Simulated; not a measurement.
# ZnGa4Si3: a trial structure relaxed

Aim: relax ZnGa4Si3 from this start, VCu3S4 type (P-43m, No. 215), and see where it ends.

Computed with an electronic-structure code (DFT PBE, scalar-relativistic, plane waves, PAW, unless a step's input says otherwise).

## (1) The system as given

Symmetry: P-43m, No. 215, cubic system. The conventional cell has a = 5.293 Å, b = 5.293 Å, c = 5.293 Å, α = 90.00°, β = 90.00°, γ = 90.00°. Zn (site symmetry -43m) has 4 Ga at 2.15 Å and 6 Si at 2.65 Å in its first shell of neighbours. Ga (site symmetry 3m) has 1 Zn at 2.15 Å and 3 Si at 2.25 Å in its first shell of neighbours. Si (site symmetry -42m) has 4 Ga at 2.25 Å and 2 Zn at 2.65 Å in its first shell of neighbours.

Structure file:

```cif
data_structure
_symmetry_space_group_name_H-M 'P-43m'
_symmetry_Int_Tables_number 215
_cell_length_a 5.2933
_cell_length_b 5.2933
_cell_length_c 5.2933
_cell_angle_alpha 90.000
_cell_angle_beta 90.000
_cell_angle_gamma 90.000
_cell_volume 148.31
loop_
_atom_site_label
_atom_site_type_symbol
_atom_site_symmetry_multiplicity
_atom_site_Wyckoff_symbol
_atom_site_fract_x
_atom_site_fract_y
_atom_site_fract_z
_atom_site_occupancy
Zn1 Zn 1 a 0.00000 0.00000 0.00000 1
Ga1 Ga 4 e 0.23500 0.23500 0.23500 1
Si1 Si 3 d 0.50000 0.00000 0.00000 1
```

## (2) Quick check of gap, pressure and forces

input.yaml reads:

```yaml
crystal:
  lattice:
    - [5.2932891941, 0.0, 0.0]
    - [0.0, 5.2932891941, 0.0]
    - [0.0, 0.0, 5.2932891941]
  atoms:
    - { symbol: Zn, position: [0.0, 0.0, 0.0] }
    - { symbol: Ga, position: [0.235, 0.235, 0.235] }
    - { symbol: Ga, position: [0.235, 0.765, 0.765] }
    - { symbol: Ga, position: [0.765, 0.765, 0.235] }
    - { symbol: Ga, position: [0.765, 0.235, 0.765] }
    - { symbol: Si, position: [0.5, 0.0, 0.0] }
    - { symbol: Si, position: [0.0, 0.5, 0.0] }
    - { symbol: Si, position: [0.0, 0.0, 0.5] }
basis:
  ecutwfc: 420
kpoints:
  mp_grid: { grid: [4, 4, 4] }
hamiltonian:
  xc: pbe
scf:
  occupations: { method: gaussian, width: 0.1 }
  lower_state_search: "off"
output:
  forces: true
  stress: true
  eigenvalues: true
```

Started as:

```sh
> dft run input.yaml --threads 1 --pin off --max-ram 2560MiB --backend cpu --events-out ev --progress --plain --runs-dir out
```

What it wrote (excerpt; [...] marks lines left out):

```text
Warning: RAYON_NUM_THREADS=1 ignored (pool sized by the plan → 1); use --threads N
[...]
Pseudopotentials: kind: paw
Pseudopotential: Zn, paw, valence charge 12, recommended cutoff 420 eV (normal), Zn.paw
Pseudopotential: Ga, paw, valence charge 13, recommended cutoff 420 eV (normal), Ga.paw
Pseudopotential: Si, paw, valence charge 4, recommended cutoff 420 eV (normal), Si.paw
Functional definition: PBE
[...]
Crystal: 8 atoms, lattice volume = 148.312 Å³
Basis set: ecut = 420 eV, 2945 PW (Γ), exchange–correlation on 72×72×72 points (8 copies of the dense FFT grid, shifted against one another)
Bands: 46, of which v1, the nominal top of the filled ones, is band 38 counted from 1 (37 counted from 0)
[...]
Entropy (-TS):   -0.008135 eV (-1.017 meV/atom)
Fermi energy:    8.287323 eV
[...]
--- Forces (eV/Å), atoms counted from 1 ---
  atom   1  Zn    -0.00000000     0.00000000    -0.00000000
  atom   2  Ga     3.04748774     3.04748774     3.04748774
  atom   3  Ga     3.04748774    -3.04748774    -3.04748774
  atom   4  Ga    -3.04748774    -3.04748774     3.04748774
  atom   5  Ga    -3.04748774     3.04748774    -3.04748774
  atom   6  Si     0.00000000     0.00000000    -0.00000000
  atom   7  Si     0.00000000    -0.00000000     0.00000000
  atom   8  Si     0.00000000    -0.00000000     0.00000000
[...]
--- Stress (GPa, compression-positive) ---
       31.162745      -0.000000      -0.000000
       -0.000000      31.162745      -0.000000
        0.000000      -0.000000      31.162745
  P = ⅓ Tr σ = 31.1627 GPa (311.627 kbar)
--- Band table (eV; the first three rows and the last of 10) ---
[...]
```

It took 5.1 s on 1 thread of Arm Neoverse V2, shared host; peak memory 0.34 GiB.

From the probe: pressure 31.2 GPa, largest force 5.28 eV/Å, gap on this mesh none (metal). With stress or forces this large, a rough relaxation on a coarse mesh goes ahead of the careful one.

(Continued in part 2 of 3.)
